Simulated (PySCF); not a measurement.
**F2GeH6N2, a solvent cluster as drawn: NMR shifts and interaction energy**

Aim: the NMR shifts and interaction energy of `[F][Ge][F]` with 2 × `N`.

Programs: PySCF 2.14.0. All values are calculated, for the isolated system unless a continuum is named. Atoms count from 0, parts from 1.

### 1 Starting point

11 atoms, charge 0, multiplicity 1; geometry: GFN1-xTB, MD frame. Parts: 1 = atoms 0–2, `[F][Ge][F]`, charge 0; 2 = atoms 3–6, `N`, charge 0; 3 = atoms 7–10, `N`, charge 0.

### 2 Nuclear shieldings: 250 fs

The job: settings as JSON, then the geometry in Å.

```
{"job": {"kind": "nmr", "xc": "PBE0", "basis": "pcSseg-1", "pop": false}, "charge": 0, "multiplicity": 1, "parts": [{"atoms": "0-2", "charge": 0, "multiplicity": 1}, {"atoms": "3-6", "charge": 0, "multiplicity": 1}, {"atoms": "7-10", "charge": 0, "multiplicity": 1}]}
F     -1.366639    -0.014579    -0.116462
Ge     0.262979     0.571791     0.104517
F      0.931325    -0.829117    -0.896296
N     -0.016994    -1.033258     2.100681
H      0.752584    -1.579718     1.821908
H     -0.242681    -1.172668     3.066721
H     -0.791502    -1.307742     1.575266
N     -0.033962     1.512144    -1.822716
H      0.272360     0.767712    -2.403969
H     -0.990103     1.662339    -2.072557
H      0.557429     2.265973    -2.137317
```

Method: GIAO PBE0/pcSseg-1 NMR shielding, non-relativistic, gas phase.

Started as:

```bash
$ OMP_NUM_THREADS=1 python cluster_run.py task.json out
```

The driver reads the jobs from task.json and runs them one after another.

The log of the run:

```text
coarse grid: 43088 points
cycle   1  E = -2388.8919812180  dE = -5.576e-01  |g| = 1.221e+00  |ddm| = 2.703e+00
cycle   2  E = -2388.6018540926  dE =  2.901e-01  |g| = 1.819e+00  |ddm| = 1.661e+00
cycle   3  E = -2389.0670836368  dE = -4.652e-01  |g| = 2.214e-01  |ddm| = 1.111e+00
cycle   4  E = -2389.0737445959  dE = -6.661e-03  |g| = 8.142e-02  |ddm| = 1.585e-01
cycle   5  E = -2389.0746834132  dE = -9.388e-04  |g| = 1.970e-02  |ddm| = 5.438e-02
cycle   6  E = -2389.0747428447  dE = -5.943e-05  |g| = 6.458e-03  |ddm| = 1.337e-02
cycle   7  E = -2389.0747486729  dE = -5.828e-06  |g| = 1.284e-03  |ddm| = 4.792e-03
final grid: 90464 points
cycle   8  E = -2389.0746914902  dE =  1.238e-07  |g| = 1.760e-03  |ddm| = 1.785e-03
cycle   9  E = -2389.0746909222  dE =  5.680e-07  |g| = 2.557e-03  |ddm| = 2.301e-03
cycle  10  E = -2389.0746920187  dE = -1.096e-06  |g| = 1.762e-04  |ddm| = 1.371e-03
cycle  11  E = -2389.0746920234  dE = -4.710e-09  |g| = 2.736e-05  |ddm| = 1.026e-04
cycle  12  E = -2389.0746920236  dE = -1.291e-10  |g| = 5.315e-06  |ddm| = 1.759e-05
converged SCF energy = -2389.0746920236

GIAO shielding tensors (ppm)
atom      isotropic    diamagn.    paramagn.     s11        s22        s33       span
  0 F      268.431     482.103    -213.671    171.386    266.912    366.996    195.610
  1 Ge    1532.720    2753.509   -1220.789   1252.736   1465.155   1880.269    627.533
  2 F      255.217     480.860    -225.643    156.799    211.765    397.087    240.287
  3 N      240.689     316.095     -75.407    218.897    244.547    258.623     39.725
  4 H       31.952      31.813       0.138     25.113     30.417     40.325     15.211
  5 H       30.944      29.717       1.227     24.692     25.530     42.611     17.918
  6 H       31.616      33.145      -1.529     23.969     30.867     40.013     16.045
  7 N      214.566     318.492    -103.926    195.564    202.384    245.751     50.187
  8 H       30.459      32.250      -1.791     24.418     29.407     37.553     13.134
  9 H       30.129      30.544      -0.415     24.089     26.943     39.355     15.266
 10 H       30.368      29.563       0.805     25.091     25.492     40.521     15.430

== part 1 alone, relaxed ==
coarse grid: 18016 points
cycle   1  E = -2275.9142252774  dE = -5.853e-01  |g| = 1.180e+00  |ddm| = 1.592e+00
cycle   2  E = -2275.4201406562  dE =  4.941e-01  |g| = 2.092e+00  |ddm| = 1.664e+00
cycle   3  E = -2276.0712401175  dE = -6.511e-01  |g| = 2.452e-01  |ddm| = 1.137e+00
cycle   4  E = -2276.0793837208  dE = -8.144e-03  |g| = 7.249e-02  |ddm| = 1.452e-01
cycle   5  E = -2276.0798209070  dE = -4.372e-04  |g| = 6.727e-03  |ddm| = 3.872e-02
cycle   6  E = -2276.0798284378  dE = -7.531e-06  |g| = 5.736e-04  |ddm| = 5.767e-03
final grid: 36248 points
cycle   7  E = -2276.0797561836  dE = -7.198e-08  |g| = 6.531e-04  |ddm| = 8.271e-04
cycle   8  E = -2276.0797560927  dE =  9.089e-08  |g| = 1.004e-03  |ddm| = 7.258e-04
cycle   9  E = -2276.0797562359  dE = -1.432e-07  |g| = 1.282e-04  |ddm| = 4.849e-04
cycle  10  E = -2276.0797562377  dE = -1.813e-09  |g| = 1.512e-05  |ddm| = 5.872e-05
cycle  11  E = -2276.0797562377  dE = -2.683e-11  |g| = 7.530e-06  |ddm| = 1.353e-05
converged SCF energy = -2276.0797562377

GIAO shielding tensors (ppm)
atom      isotropic    diamagn.    paramagn.     s11        s22        s33       span
  0 F       94.883     479.132    -384.249   -244.965    187.128    342.486    587.451
  1 Ge    1345.808    2753.307   -1407.499    960.326   1303.412   1773.685    813.359
  2 F       94.858     479.131    -384.273   -245.030    187.100    342.503    587.534

== part 2 alone, relaxed ==
coarse grid: 2928 points
cycle   1  E = -56.4467799308  dE = -7.666e-02  |g| = 3.745e-01  |ddm| = 1.423e+00
cycle   2  E = -56.4332383866  dE =  1.354e-02  |g| = 4.595e-01  |ddm| = 4.914e-01
cycle   3  E = -56.4768115064  dE = -4.357e-02  |g| = 1.725e-02  |ddm| = 2.692e-01
cycle   4  E = -56.4768651881  dE = -5.368e-05  |g| = 2.259e-03  |ddm| = 1.070e-02
cycle   5  E = -56.4768660908  dE = -9.027e-07  |g| = 1.536e-04  |ddm| = 1.331e-03
final grid: 27112 points
cycle   6  E = -56.4789531334  dE = -4.245e-06  |g| = 5.660e-03  |ddm| = 7.564e-03
cycle   7  E = -56.4789493670  dE =  3.766e-06  |g| = 7.187e-03  |ddm| = 7.027e-03
cycle   8  E = -56.4789595832  dE = -1.022e-05  |g| = 5.067e-05  |ddm| = 3.897e-03
cycle   9  E = -56.4789595839  dE = -7.040e-10  |g| = 1.322e-05  |ddm| = 4.640e-05
converged SCF energy = -56.4789595839

GIAO shielding tensors (ppm)
atom      isotropic    diamagn.    paramagn.     s11        s22        s33       span
  0 N      269.109     312.657     -43.548    227.570    289.873    289.883     62.313
  1 H       31.785      30.921       0.864     25.935     26.719     42.702     16.766
  2 H       31.787      30.924       0.863     25.937     26.720     42.704     16.767
  3 H       31.787      30.923       0.863     25.937     26.719     42.704     16.767
```

Wall time 15 s (1 thread of Intel Xeon Platinum 8488C, shared host); peak memory 0.78 GiB.

No reference compound was run at this level, so shieldings alone are listed. Each atom is listed at this fixed geometry, with no averaging over motion; a spectrum would average atoms that exchange fast.

```csv
atoms,environment,σ (ppm)
H9,,30.13
H10,,30.37
H8,,30.46
H5,hydrogen on a nitrogen,30.94
H6,hydrogen on a nitrogen,31.62
H4,hydrogen on a nitrogen,31.95
F2,fluorine bonded to Ge,255.2
F0,fluorine bonded to Ge,268.4
Ge1,,1533
N7,,214.6
N3,nitrogen bonded to 3 H,240.7
```

### 3 Interaction energy: PBE0-D3(BJ)/def2-SVPD, 250 fs

The job: settings as JSON, then the geometry in Å.

```
{"job": {"kind": "inter", "xc": "PBE0", "basis": "def2-SVPD", "disp": "d3bj"}, "charge": 0, "multiplicity": 1, "parts": [{"atoms": "0-2", "charge": 0, "multiplicity": 1}, {"atoms": "3-6", "charge": 0, "multiplicity": 1}, {"atoms": "7-10", "charge": 0, "multiplicity": 1}]}
F     -1.366639    -0.014579    -0.116462
Ge     0.262979     0.571791     0.104517
F      0.931325    -0.829117    -0.896296
N     -0.016994    -1.033258     2.100681
H      0.752584    -1.579718     1.821908
H     -0.242681    -1.172668     3.066721
H     -0.791502    -1.307742     1.575266
N     -0.033962     1.512144    -1.822716
H      0.272360     0.767712    -2.403969
H     -0.990103     1.662339    -2.072557
H      0.557429     2.265973    -2.137317
```

Method: PBE0-D3(BJ)/def2-SVPD interaction energy, counterpoise and uncorrected, gas phase.

The log of the run:

```text
part 1, own basis, geometry of the cluster
coarse grid: 18016 points
cycle   1  E = -2275.7689791704  dE = -5.954e-01  |g| = 8.631e-01  |ddm| = 1.858e+00
cycle   2  E = -2275.1877377178  dE =  5.812e-01  |g| = 2.007e+00  |ddm| = 2.176e+00
cycle   3  E = -2275.9050558015  dE = -7.173e-01  |g| = 1.558e-01  |ddm| = 1.366e+00
cycle   4  E = -2275.9068834355  dE = -1.828e-03  |g| = 1.071e-01  |ddm| = 1.765e-01
cycle   5  E = -2275.9086709982  dE = -1.788e-03  |g| = 2.985e-02  |ddm| = 7.902e-02
cycle   6  E = -2275.9088007022  dE = -1.297e-04  |g| = 3.215e-03  |ddm| = 2.035e-02
cycle   7  E = -2275.9088031351  dE = -2.433e-06  |g| = 3.751e-04  |ddm| = 3.470e-03
final grid: 36248 points
cycle   8  E = -2275.9087733836  dE = -6.560e-08  |g| = 2.836e-04  |ddm| = 1.050e-03
cycle   9  E = -2275.9087733714  dE =  1.216e-08  |g| = 3.986e-04  |ddm| = 4.782e-04
cycle  10  E = -2275.9087733949  dE = -2.346e-08  |g| = 6.418e-05  |ddm| = 2.986e-04
cycle  11  E = -2275.9087733955  dE = -6.585e-10  |g| = 1.224e-05  |ddm| = 4.597e-05
converged SCF energy = -2275.9087733955

part 2, own basis, geometry of the cluster
coarse grid: 2928 points
cycle   1  E = -56.4181780184  dE = -4.932e-02  |g| = 3.647e-01  |ddm| = 1.878e+00
cycle   2  E = -56.3971406269  dE =  2.104e-02  |g| = 4.819e-01  |ddm| = 1.120e+00
cycle   3  E = -56.4482221569  dE = -5.108e-02  |g| = 1.322e-02  |ddm| = 5.504e-01
cycle   4  E = -56.4482597771  dE = -3.762e-05  |g| = 2.238e-03  |ddm| = 1.316e-02
cycle   5  E = -56.4482608011  dE = -1.024e-06  |g| = 3.265e-04  |ddm| = 4.839e-03
final grid: 27112 points
cycle   6  E = -56.4507911747  dE = -3.444e-06  |g| = 5.098e-03  |ddm| = 1.172e-02
cycle   7  E = -56.4507872536  dE =  3.921e-06  |g| = 6.685e-03  |ddm| = 1.289e-02
cycle   8  E = -56.4507967067  dE = -9.453e-06  |g| = 5.468e-05  |ddm| = 7.092e-03
cycle   9  E = -56.4507967075  dE = -7.840e-10  |g| = 1.751e-05  |ddm| = 1.449e-04
converged SCF energy = -56.4507967075

part 3, own basis, geometry of the cluster
coarse grid: 2928 points
cycle   1  E = -56.4201420613  dE = -6.974e-02  |g| = 3.550e-01  |ddm| = 1.836e+00
cycle   2  E = -56.3987726732  dE =  2.137e-02  |g| = 4.760e-01  |ddm| = 1.113e+00
cycle   3  E = -56.4490232733  dE = -5.025e-02  |g| = 1.469e-02  |ddm| = 5.469e-01
cycle   4  E = -56.4490697462  dE = -4.647e-05  |g| = 2.146e-03  |ddm| = 1.293e-02
cycle   5  E = -56.4490706911  dE = -9.449e-07  |g| = 3.074e-04  |ddm| = 4.497e-03
final grid: 27112 points
cycle   6  E = -56.4513070255  dE = -3.173e-06  |g| = 5.258e-03  |ddm| = 1.182e-02
cycle   7  E = -56.4513024208  dE =  4.605e-06  |g| = 7.039e-03  |ddm| = 1.334e-02
cycle   8  E = -56.4513129819  dE = -1.056e-05  |g| = 5.799e-05  |ddm| = 7.508e-03
cycle   9  E = -56.4513129828  dE = -8.619e-10  |g| = 1.713e-05  |ddm| = 1.332e-04
converged SCF energy = -56.4513129828

part 1, own basis, relaxed alone
coarse grid: 18016 points
cycle   1  E = -2275.7850563406  dE = -5.433e-01  |g| = 8.378e-01  |ddm| = 1.963e+00
cycle   2  E = -2275.3784278675  dE =  4.066e-01  |g| = 1.759e+00  |ddm| = 2.019e+00
cycle   3  E = -2275.9111327658  dE = -5.327e-01  |g| = 8.747e-02  |ddm| = 1.212e+00
cycle   4  E = -2275.9118499053  dE = -7.171e-04  |g| = 4.272e-02  |ddm| = 1.060e-01
cycle   5  E = -2275.9120474578  dE = -1.976e-04  |g| = 3.002e-03  |ddm| = 3.246e-02
cycle   6  E = -2275.9120494873  dE = -2.029e-06  |g| = 4.033e-04  |ddm| = 2.989e-03
final grid: 36248 points
cycle   7  E = -2275.9120037933  dE = -6.440e-08  |g| = 4.623e-04  |ddm| = 1.087e-03
cycle   8  E = -2275.9120037249  dE =  6.843e-08  |g| = 7.799e-04  |ddm| = 7.896e-04
cycle   9  E = -2275.9120038277  dE = -1.028e-07  |g| = 6.520e-05  |ddm| = 5.108e-04
cycle  10  E = -2275.9120038282  dE = -5.043e-10  |g| = 1.525e-05  |ddm| = 4.798e-05
converged SCF energy = -2275.9120038282

part 2, own basis, relaxed alone
coarse grid: 2928 points
cycle   1  E = -56.4233314737  dE = -9.110e-02  |g| = 3.490e-01  |ddm| = 1.812e+00
cycle   2  E = -56.4021415845  dE =  2.119e-02  |g| = 4.703e-01  |ddm| = 1.081e+00
cycle   3  E = -56.4512826360  dE = -4.914e-02  |g| = 1.466e-02  |ddm| = 5.276e-01
cycle   4  E = -56.4513290590  dE = -4.642e-05  |g| = 2.212e-03  |ddm| = 1.333e-02
cycle   5  E = -56.4513300691  dE = -1.010e-06  |g| = 3.132e-04  |ddm| = 4.852e-03
final grid: 27112 points
cycle   6  E = -56.4532828430  dE = -3.669e-06  |g| = 5.339e-03  |ddm| = 1.421e-02
cycle   7  E = -56.4532779210  dE =  4.922e-06  |g| = 7.210e-03  |ddm| = 1.299e-02
cycle   8  E = -56.4532890305  dE = -1.111e-05  |g| = 6.512e-05  |ddm| = 7.552e-03
cycle   9  E = -56.4532890316  dE = -1.070e-09  |g| = 1.924e-05  |ddm| = 1.191e-04
cycle  10  E = -56.4532890317  dE = -9.919e-11  |g| = 1.311e-06  |ddm| = 2.052e-05
converged SCF energy = -56.4532890317

part 3, own basis, relaxed alone: E = -56.4532890317 (as before)

cluster
final grid: 90464 points
cycle   1  E = -2388.8478455824  dE = -7.421e-02  |g| = 1.247e-01  |ddm| = 4.280e+00
cycle   2  E = -2388.8488762182  dE = -1.031e-03  |g| = 1.264e-01  |ddm| = 5.759e-01
cycle   3  E = -2388.8523712927  dE = -3.495e-03  |g| = 2.539e-02  |ddm| = 1.459e-01
cycle   4  E = -2388.8524969151  dE = -1.256e-04  |g| = 5.820e-03  |ddm| = 3.423e-02
cycle   5  E = -2388.8525009042  dE = -3.989e-06  |g| = 4.659e-03  |ddm| = 1.325e-02
cycle   6  E = -2388.8525046147  dE = -3.710e-06  |g| = 5.606e-04  |ddm| = 4.998e-03
cycle   7  E = -2388.8525046715  dE = -5.685e-08  |g| = 2.113e-04  |ddm| = 9.347e-04
cycle   8  E = -2388.8525046800  dE = -8.505e-09  |g| = 4.425e-05  |ddm| = 3.659e-04
cycle   9  E = -2388.8525046805  dE = -4.638e-10  |g| = 1.454e-05  |ddm| = 1.435e-04
converged SCF energy = -2388.8525046805

part 1 in the basis of the cluster
final grid: 90464 points
cycle   1  E = -2275.9108144909  dE = -2.035e-03  |g| = 2.902e-03  |ddm| = 1.729e+00
cycle   2  E = -2275.9108169157  dE = -2.425e-06  |g| = 1.924e-03  |ddm| = 7.511e-02
cycle   3  E = -2275.9108172032  dE = -2.874e-07  |g| = 1.481e-03  |ddm| = 5.633e-03
cycle   4  E = -2275.9108175583  dE = -3.552e-07  |g| = 2.025e-04  |ddm| = 1.724e-03
cycle   5  E = -2275.9108175641  dE = -5.779e-09  |g| = 8.618e-05  |ddm| = 3.061e-04
cycle   6  E = -2275.9108175651  dE = -9.832e-10  |g| = 2.398e-05  |ddm| = 8.359e-05
converged SCF energy = -2275.9108175651

part 2 in the basis of the cluster
final grid: 90464 points
cycle   1  E = -56.4522464841  dE = -1.449e-03  |g| = 3.987e-03  |ddm| = 1.818e+00
cycle   2  E = -56.4522559020  dE = -9.418e-06  |g| = 2.116e-03  |ddm| = 1.567e-01
cycle   3  E = -56.4522565357  dE = -6.337e-07  |g| = 1.445e-03  |ddm| = 1.297e-02
cycle   4  E = -56.4522569866  dE = -4.509e-07  |g| = 1.852e-05  |ddm| = 4.815e-03
cycle   5  E = -56.4522569869  dE = -2.110e-10  |g| = 8.052e-06  |ddm| = 1.206e-04
converged SCF energy = -56.4522569869

part 3 in the basis of the cluster
final grid: 90464 points
cycle   1  E = -56.4531456540  dE = -1.833e-03  |g| = 4.556e-03  |ddm| = 2.556e+00
cycle   2  E = -56.4531561656  dE = -1.051e-05  |g| = 2.419e-03  |ddm| = 2.695e-01
cycle   3  E = -56.4531569378  dE = -7.722e-07  |g| = 1.689e-03  |ddm| = 1.886e-02
cycle   4  E = -56.4531575542  dE = -6.164e-07  |g| = 2.848e-05  |ddm| = 7.599e-03
cycle   5  E = -56.4531575545  dE = -3.364e-10  |g| = 1.167e-05  |ddm| = 1.646e-04
converged SCF energy = -56.4531575545

Interaction energy (kcal/mol)
  counterpoise      -25.276
  uncorrected       -28.629
  dispersion part    -2.515
  deformation         4.831
  binding           -20.445

Decomposition of the uncorrected value (kcal/mol)
  electrostatic     -91.297
  Pauli             114.674
  orbital           -49.492
  dispersion         -2.515

Charge of each part in the cluster: -0.194 0.048 0.147
```

It took 31 s on 1 thread of Intel Xeon Platinum 8488C, shared host; peak memory 0.6 GiB.

Contacts at this geometry (a selection, picked against the atoms' radii; other short pairs can be missing):

```csv
atoms,distance (Å),kind (by distance and angle),angle (°)
Ge1···N7,2.17,inside the van der Waals sum,–
Ge1···N3,2.58,inside the van der Waals sum,–
```

The decomposition goes in steps from the parts' own densities: electrostatics between them unchanged, then the rise on making their orbitals orthogonal (called Pauli here; it holds the exchange-correlation between the parts too, so it can be small or negative at long range), then orbital relaxation, then the dispersion term. Charges of the parts share the cluster's density out in proportion to the parts' own densities.

The SCF energies in the log hold no dispersion term; the tabulated energies do.

The parts:

| part | SMILES | deformation (kcal/mol) | HOMO alone (eV) | charge in the cluster (e) |
| --- | --- | --- | --- | --- |
| 1 | [F][Ge][F] | 2.03 | -9.21 | -0.194 |
| 2 | N | 1.56 | -7.56 | 0.048 |
| 3 | N | 1.24 | -7.56 | 0.147 |

### 4 Nuclear shieldings: 400 fs

The job: settings as JSON, then the geometry in Å.

```
{"job": {"kind": "nmr", "xc": "PBE0", "basis": "pcSseg-1", "pop": false}, "charge": 0, "multiplicity": 1, "parts": [{"atoms": "0-2", "charge": 0, "multiplicity": 1}, {"atoms": "3-6", "charge": 0, "multiplicity": 1}, {"atoms": "7-10", "charge": 0, "multiplicity": 1}]}
F     -1.583855    -0.328163    -0.510334
Ge     0.027694     0.581605     0.009149
F      1.087324    -0.646511    -0.787453
N      0.515632    -1.506551     2.248930
H      0.647243    -1.609312     1.262339
H      1.133789    -2.059655     2.833541
H     -0.421774    -1.872801     2.399318
N     -0.009809     1.353013    -1.899072
H      0.908291     1.075680    -2.277571
H     -0.793410     0.815327    -2.232536
H     -0.130731     2.337873    -2.074139
```

Method: GIAO PBE0/pcSseg-1 NMR shielding, non-relativistic, gas phase.

The log of the run:

```text
coarse grid: 43088 points
cycle   1  E = -2388.8644864916  dE = -6.802e-01  |g| = 1.255e+00  |ddm| = 2.616e+00
cycle   2  E = -2388.4130421777  dE =  4.514e-01  |g| = 2.076e+00  |ddm| = 1.919e+00
cycle   3  E = -2389.0563445451  dE = -6.433e-01  |g| = 2.834e-01  |ddm| = 1.327e+00
cycle   4  E = -2389.0674292891  dE = -1.108e-02  |g| = 1.024e-01  |ddm| = 2.012e-01
cycle   5  E = -2389.0688588605  dE = -1.430e-03  |g| = 3.035e-02  |ddm| = 6.972e-02
cycle   6  E = -2389.0689924621  dE = -1.336e-04  |g| = 9.105e-03  |ddm| = 1.962e-02
cycle   7  E = -2389.0690050142  dE = -1.255e-05  |g| = 1.993e-03  |ddm| = 6.915e-03
cycle   8  E = -2389.0690057240  dE = -7.098e-07  |g| = 5.530e-04  |ddm| = 1.467e-03
final grid: 90464 points
cycle   9  E = -2389.0690190144  dE = -1.412e-07  |g| = 7.192e-04  |ddm| = 1.256e-03
cycle  10  E = -2389.0690189383  dE =  7.608e-08  |g| = 9.929e-04  |ddm| = 9.522e-04
cycle  11  E = -2389.0690190878  dE = -1.495e-07  |g| = 1.283e-04  |ddm| = 5.663e-04
cycle  12  E = -2389.0690190900  dE = -2.174e-09  |g| = 1.338e-05  |ddm| = 7.569e-05
cycle  13  E = -2389.0690190900  dE = -1.410e-11  |g| = 7.725e-06  |ddm| = 1.435e-05
converged SCF energy = -2389.0690190900

GIAO shielding tensors (ppm)
atom      isotropic    diamagn.    paramagn.     s11        s22        s33       span
  0 F      226.692     478.730    -252.038     89.384    189.153    401.539    312.155
  1 Ge    1498.790    2754.312   -1255.523   1247.090   1414.352   1834.927    587.837
  2 F      249.477     480.781    -231.304    117.571    266.115    364.746    247.175
  3 N      255.363     315.570     -60.207    220.738    267.430    277.922     57.184
  4 H       31.026      32.757      -1.730     23.154     26.440     43.485     20.331
  5 H       30.942      29.425       1.518     24.608     25.623     42.596     17.987
  6 H       31.525      31.064       0.461     24.552     28.688     41.337     16.785
  7 N      195.846     322.648    -126.802    171.869    187.049    228.621     56.752
  8 H       28.293      29.985      -1.692     21.938     27.225     35.716     13.778
  9 H       28.115      30.640      -2.525     21.988     27.728     34.628     12.640
 10 H       29.380      29.824      -0.444     24.081     24.538     39.521     15.441
```

Run time: 12 s. Hardware: 1 thread of Intel Xeon Platinum 8488C, shared host; peak memory 0.88 GiB.

In short: σ F0 226.7, F2 249.5, Ge1 1499, N7 195.8, H9 28.11, H8 28.29 ppm.

(Part 1 of 4 ends here.)
